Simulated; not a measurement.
# LuB6Mo2: a short molecular-dynamics run

A trajectory of LuB6Mo2, a partly substituted structure with 9 atoms that was not relaxed first: 30 steps of 1 fs at constant energy, with velocities drawn for 2000 K.

Method: DFT PBE, plane waves, PAW, scalar-relativistic, no spin polarisation.

## Step 1: The system as given

The cell holds 9 atoms (B6LuMo2): a = 5.581 Å, b = 3.187 Å, c = 5.583 Å, α = 75.16°, β = 106.91°, γ = 104.07°.

As a file:

```xyz
9
Lattice="-1.4755 3.3224 4.2346 3.1864 0.0175 0.0751 1.5120 3.3250 -4.2228" Properties=species:S:1:pos:R:3 pbc="T T T"
B     1.4535    4.9558   -1.5107
B     1.6957    1.7435   -1.6933
B     1.8215    1.7269    1.7449
B     1.4923    4.9436    1.7807
Mo    3.1674    3.3449   -1.1619
Mo   -0.0355    3.2733    1.2682
Lu    1.7573    3.2430    4.1213
B     1.5059    4.2165    0.2290
B     1.5773    2.3651   -0.0690
```

## Step 2: The run

File input.yaml:

```yaml
crystal:
  lattice:
    - [-1.475511, 3.322373, 4.234574]
    - [3.186366, 0.017487, 0.075078]
    - [1.512009, 3.324978, -4.222845]
  atoms:
    - { symbol: B, position: [0.562614, 0.276868, 0.926841] }
    - { symbol: B, position: [0.057727, 0.338314, 0.464889] }
    - { symbol: B, position: [0.457133, 0.75551, 0.058619] }
    - { symbol: B, position: [0.945804, 0.650857, 0.538331] }
    - { symbol: Mo, position: [0.355247, 0.851754, 0.646531] }
    - { symbol: Mo, position: [0.640338, 0.122176, 0.343964] }
    - { symbol: Lu, position: [0.963251, 0.993928, 0.007635] }
    - { symbol: B, position: [0.654925, 0.485871, 0.611149] }
    - { symbol: B, position: [0.341633, 0.478873, 0.367433] }
kpoints:
  mp_grid: { grid: [3, 5, 3] }
magnetization:
  spin_polarized: false
scf:
  occupations: { method: fermi_dirac, width: 0.05 }
hamiltonian:
  pseudopotentials: { kind: paw }
  xc: pbe
basis:
  ecutwfc: 420
md:
  timestep: 1.0
  n_steps: 30
  ensemble: nve
  temperature: 2000.0
  initial_velocities: maxwell_boltzmann
  seed: 740229
```

Started as:

```bash
> dft run input.yaml --threads 2 --pin off --max-ram 2560MiB --backend cpu --events-out ev --progress --plain --runs-dir out
```

The program printed, shortened:

```text
Warning: md: disabling space-group detection — thermal motion breaks the input geometry's symmetry, so no spatial operation reduces the k-mesh or symmetrises the density; time reversal is kept, so that k and −k are solved as one point where they differ and the mesh holds both, and exact [...]
Warning: RAYON_NUM_THREADS=2 ignored (pool sized by the plan → 2); use --threads N
[...]
Pseudopotentials: kind: paw
Pseudopotential: B, paw, valence charge 3, recommended cutoff 420 eV (normal), B.paw
Pseudopotential: Mo, paw, valence charge 14, recommended cutoff 420 eV (normal), Mo.paw
Pseudopotential: Lu, paw, valence charge 25, recommended cutoff 420 eV (normal), Lu.paw
Functional definition: PBE
[...]
Crystal: 9 atoms, lattice volume = 90.310 Å³
Basis set: ecut = 420 eV, 1785 PW (Γ), exchange–correlation on 80×48×80 points (8 copies of the dense FFT grid, shifted against one another)
Bands: 45, of which v1, the nominal top of the filled ones, is band 36 counted from 1 (35 counted from 0)
Symmetry: 1 space group operations
k-points: 23 of 45 (time reversal used)
[...]
SCF iter   1: F=—  HF=-25581.308414 eV  |F-HF|=—  |Δ(HF+E_count)|=         —  Δρ=6.01e-3  dr2=3.33e-2  ethr=1.77e-3  ⟨swp⟩=7.3  Hψ=5094  notcnv=0  defer=11
[...]
md step     0: t =     0.00 fs  T =  2000.0 K  F+E_penalty+E_count = -25581.30117941 eV  E_kin = 2.068160 eV  conserved = -25579.23301943 eV  (9 SCF iters)
[...]
md step     7: t =     7.00 fs  T =  2218.2 K  F+E_penalty+E_count = -25581.53147498 eV  E_kin = 2.293796 eV  conserved = -25579.23767904 eV  (4 SCF iters)
[...]
md step    14: t =    14.00 fs  T =  2353.3 K  F+E_penalty+E_count = -25581.67017339 eV  E_kin = 2.433543 eV  conserved = -25579.23662992 eV  (4 SCF iters)
[...]
md step    21: t =    21.00 fs  T =  2078.8 K  F+E_penalty+E_count = -25581.38295096 eV  E_kin = 2.149606 eV  conserved = -25579.23334511 eV  (4 SCF iters)
[...]
md step    28: t =    28.00 fs  T =  2410.9 K  F+E_penalty+E_count = -25581.72972006 eV  E_kin = 2.493079 eV  conserved = -25579.23664080 eV  (6 SCF iters)
md step    29: t =    29.00 fs  T =  2409.1 K  F+E_penalty+E_count = -25581.72796050 eV  E_kin = 2.491189 eV  conserved = -25579.23677168 eV  (4 SCF iters)
[...]
md step    30: t =    30.00 fs  T =  2381.4 K  F+E_penalty+E_count = -25581.69948145 eV  E_kin = 2.462574 eV  conserved = -25579.23690708 eV  (8 SCF iters)
SCF converged after 8 iterations
Free energy (F): -25581.699481 eV
[...]
E sigma→0 (E₀):  -25581.689997 eV
Entropy (-TS):   -0.018969 eV (-2.108 meV/atom)
Fermi energy:    16.618150 eV
[...]
--- Forces (eV/Å), atoms counted from 1 ---
  atom   1  B      1.31675725     2.43618554    -1.41861939
  atom   2  B      1.46747220     0.46339670    -1.14841243
  atom   3  B      0.31243472     1.77518342    -1.57901638
  atom   4  B     -0.99092016    -1.58656642    -0.42824993
  atom   5  Mo    -1.54435494    -1.36431282     1.40166331
  atom   6  Mo     0.44652449    -0.80117158    -3.54010697
  atom   7  Lu    -0.74301406     1.56423001     1.10454395
  atom   8  B     -0.09142868    -2.25389703     3.19672884
[...]
--- MD trajectory: 30 steps, t = 0.0 → 30.0 fs ---
  final state: T = 2381.4 K   F+E_penalty+E_count = -25581.69948145 eV   E_kin = 2.462574 eV
  conserved energy: peak-to-peak 6.056e-3 eV (6.729e-4 eV/atom) over 30.0 fs
```

It took 2.3 min on 2 threads of Arm Neoverse V1, shared host; peak memory 0.43 GiB.

## Step 3: What the atoms did

The trajectory, every 2 steps (energies from step 0); msd is the mean square displacement from the start, the centre of mass held:

```csv
time (fs),T (K),potential energy change (meV/atom),total energy change (meV/atom),msd B (Å²),msd Mo (Å²),msd Lu (Å²)
0.0,2000,0.0,0.00,0.000,0.000,0.000
2.0,1850,17.4,0.16,0.002,0.000,0.000
4.0,1948,5.8,-0.18,0.008,0.000,0.000
6.0,2141,-16.7,-0.49,0.019,0.000,0.000
8.0,2270,-31.6,-0.48,0.033,0.000,0.000
10.0,2317,-36.7,-0.33,0.051,0.000,0.001
12.0,2338,-39.1,-0.28,0.072,0.001,0.001
14.0,2353,-41.0,-0.40,0.093,0.001,0.001
16.0,2312,-36.3,-0.48,0.114,0.002,0.002
18.0,2192,-22.3,-0.29,0.132,0.002,0.002
20.0,2086,-10.0,-0.05,0.148,0.004,0.003
22.0,2107,-12.4,-0.10,0.158,0.006,0.003
24.0,2228,-26.5,-0.30,0.164,0.008,0.004
26.0,2350,-40.6,-0.37,0.167,0.010,0.004
28.0,2411,-47.6,-0.40,0.167,0.013,0.005
30.0,2381,-44.3,-0.43,0.168,0.016,0.005
```

time (fs), T (K) and a bar:
```
      0.0       2000 #######
      1.0       1893 #
      3.0       1874 
      4.0       1948 ####
      5.0       2045 ##########
      7.0       2218 ###################
      8.0       2270 ######################
      9.0       2301 ########################
     10.0       2317 #########################
     12.0       2338 ##########################
     13.0       2349 ###########################
     14.0       2353 ###########################
     16.0       2312 #########################
     17.0       2258 ######################
     18.0       2192 ##################
     20.0       2086 ############
     21.0       2079 ###########
     22.0       2107 #############
     23.0       2161 ################
     25.0       2294 ########################
     26.0       2350 ###########################
     27.0       2390 #############################
     29.0       2409 ##############################
     30.0       2381 ############################
```

## Step 4: Positions and forces

Extended XYZ, with forces in eV/Å:

```xyz
9
Lattice="-1.476 3.322 4.235 3.186 0.017 0.075 1.512 3.325 -4.223" Properties=species:S:1:pos:R:3:forces:R:3 pbc="T T T" time_fs=4.0 T=1948 dE=0.0526
B     1.475    4.930   -1.587    1.774   -0.389    0.359
B     1.684    1.770   -1.691   -4.630    0.405    3.208
B     1.753    1.823    1.690   -2.481   -2.565    0.628
B     1.453    4.941    1.720    4.494   -0.190   -2.064
Mo    3.168    3.349   -1.153   -0.115    0.592   -4.029
Mo   -0.036    3.270    1.270    1.125    1.652    4.422
Lu    1.761    3.232    4.121   -0.892    0.479    0.971
B     1.545    4.195    0.225    0.535    2.947   -3.412
B     1.577    2.459    0.032    0.191   -2.932   -0.084
9
Lattice="-1.476 3.322 4.235 3.186 0.017 0.075 1.512 3.325 -4.223" Properties=species:S:1:pos:R:3:forces:R:3 pbc="T T T" time_fs=8.0 T=2270 dE=-0.2840
B     1.522    4.899   -1.658    0.799   -0.291    0.387
B     1.610    1.801   -1.645   -1.439   -0.497    0.890
B     1.651    1.882    1.643   -1.160   -3.758    2.485
B     1.476    4.936    1.633    1.751    1.223    0.876
Mo    3.169    3.353   -1.150   -0.017    0.229   -4.399
Mo   -0.035    3.270    1.279    1.181    2.835    4.705
Lu    1.763    3.222    4.121   -0.822    0.354    0.864
B     1.593    4.215    0.174   -0.340    2.975   -2.933
B     1.579    2.512    0.131    0.048   -3.071   -2.874
9
Lattice="-1.476 3.322 4.235 3.186 0.017 0.075 1.512 3.325 -4.223" Properties=species:S:1:pos:R:3:forces:R:3 pbc="T T T" time_fs=11.0 T=2328 dE=-0.3413
B     1.565    4.873   -1.708   -0.066   -0.196    0.762
B     1.538    1.821   -1.601    0.191   -1.181   -0.333
B     1.562    1.893    1.630    0.268   -3.960    3.177
B     1.511    4.942    1.573    0.559    1.788    2.167
Mo    3.169    3.357   -1.152    0.021   -0.123   -4.339
Mo   -0.032    3.273    1.291    0.658    3.515    4.275
Lu    1.765    3.214    4.122   -0.776    0.311    0.786
B     1.626    4.258    0.107   -0.842    2.331   -1.980
B     1.581    2.523    0.181   -0.012   -2.486   -4.515
9
Lattice="-1.476 3.322 4.235 3.186 0.017 0.075 1.512 3.325 -4.223" Properties=species:S:1:pos:R:3:forces:R:3 pbc="T T T" time_fs=15.0 T=2343 dE=-0.3592
B     1.620    4.836   -1.763   -2.067   -0.148    1.721
B     1.445    1.831   -1.546    1.411   -1.866   -1.138
B     1.450    1.860    1.650    2.940   -2.631    1.396
B     1.566    4.972    1.519   -0.097    1.555    2.288
Mo    3.170    3.362   -1.161    0.002   -0.392   -3.730
Mo   -0.029    3.281    1.312   -0.137    3.797    2.903
Lu    1.766    3.205    4.123   -0.718    0.367    0.732
B     1.659    4.343   -0.004   -1.250    1.193    0.163
B     1.583    2.508    0.193   -0.084   -1.875   -4.334
9
Lattice="-1.476 3.322 4.235 3.186 0.017 0.075 1.512 3.325 -4.223" Properties=species:S:1:pos:R:3:forces:R:3 pbc="T T T" time_fs=19.0 T=2128 dE=-0.1339
B     1.644    4.797   -1.794   -4.664   -0.042    2.432
B     1.371    1.815   -1.507    2.049   -2.212   -1.611
B     1.380    1.790    1.687    5.781   -0.138   -2.025
B     1.619    5.024    1.497   -0.388    0.659    1.506
Mo    3.171    3.366   -1.176   -0.139   -0.463   -2.530
Mo   -0.025    3.296    1.338   -0.320    3.050    1.097
Lu    1.767    3.195    4.126   -0.681    0.528    0.793
B     1.674    4.445   -0.112   -1.341    0.149    2.472
B     1.584    2.465    0.144   -0.297   -1.531   -2.135
9
Lattice="-1.476 3.322 4.235 3.186 0.017 0.075 1.512 3.325 -4.223" Properties=species:S:1:pos:R:3:forces:R:3 pbc="T T T" time_fs=22.0 T=2107 dE=-0.1114
B     1.621    4.768   -1.796   -4.503    0.695    1.255
B     1.334    1.783   -1.492    2.149   -2.091   -1.868
B     1.379    1.735    1.700    5.616    1.090   -3.008
B     1.656    5.069    1.496   -0.509   -0.128    0.834
Mo    3.171    3.369   -1.190   -0.417   -0.570   -1.371
Mo   -0.023    3.310    1.359   -0.105    2.035   -0.284
Lu    1.767    3.188    4.128   -0.683    0.737    0.869
B     1.673    4.523   -0.172   -1.160   -0.576    3.906
B     1.583    2.419    0.086   -0.388   -1.193   -0.332
9
Lattice="-1.476 3.322 4.235 3.186 0.017 0.075 1.512 3.325 -4.223" Properties=species:S:1:pos:R:3:forces:R:3 pbc="T T T" time_fs=26.0 T=2350 dE=-0.3651
B     1.539    4.738   -1.786   -1.493    1.966   -1.324
B     1.312    1.716   -1.496    1.897   -1.246   -1.897
B     1.443    1.674    1.681    2.744    1.697   -2.239
B     1.698    5.127    1.503   -0.700   -1.048    0.055
Mo    3.171    3.371   -1.211   -1.000   -0.993    0.110
Mo   -0.020    3.332    1.387    0.231    0.651   -1.947
Lu    1.766    3.180    4.131   -0.708    1.106    0.995
B     1.658    4.620   -0.202   -0.633   -1.394    4.712
B     1.576    2.342    0.006   -0.337   -0.739    1.534
9
Lattice="-1.476 3.322 4.235 3.186 0.017 0.075 1.512 3.325 -4.223" Properties=species:S:1:pos:R:3:forces:R:3 pbc="T T T" time_fs=30.0 T=2381 dE=-0.3983
B     1.436    4.737   -1.792    1.317    2.436   -1.419
B     1.317    1.631   -1.526    1.467    0.463   -1.148
B     1.547    1.637    1.630    0.312    1.775   -1.579
B     1.731    5.171    1.511   -0.991   -1.587   -0.428
Mo    3.169    3.373   -1.231   -1.544   -1.364    1.402
Mo   -0.016    3.354    1.411    0.447   -0.801   -3.540
Lu    1.765    3.172    4.136   -0.743    1.564    1.105
B     1.634    4.697   -0.168   -0.091   -2.254    3.197
B     1.564    2.255   -0.053   -0.173   -0.233    2.412
```

## Step 5: Summary of results

| quantity | value |
| --- | --- |
| length | 30 steps of 1 fs |
| temperature, first and last step | 2000 and 2381 K |
| temperature, second half | mean 2258 K, from 2079 to 2411 K |
| potential energy, second half | -30 meV/atom from the start |
| largest change of the total energy | 0.52 meV/atom |
| mean square displacement, second half | B 0.150, Mo 0.007, Lu 0.003 Å² |

**Reading.** The temperature starts at 2000 K and averages 2258 K in the second half, where it ranges from 2079 to 2411 K; the start was no minimum (force components up to 5.1 eV/Å), and the potential energy that it sheds (30 meV/atom) turns into motion. The total energy strays from its start by at most 0.52 meV/atom, 0.2 % of the mean kinetic energy, which is good for a step of 1 fs. Averages from a run of 30 fs with 9 atoms are rough.
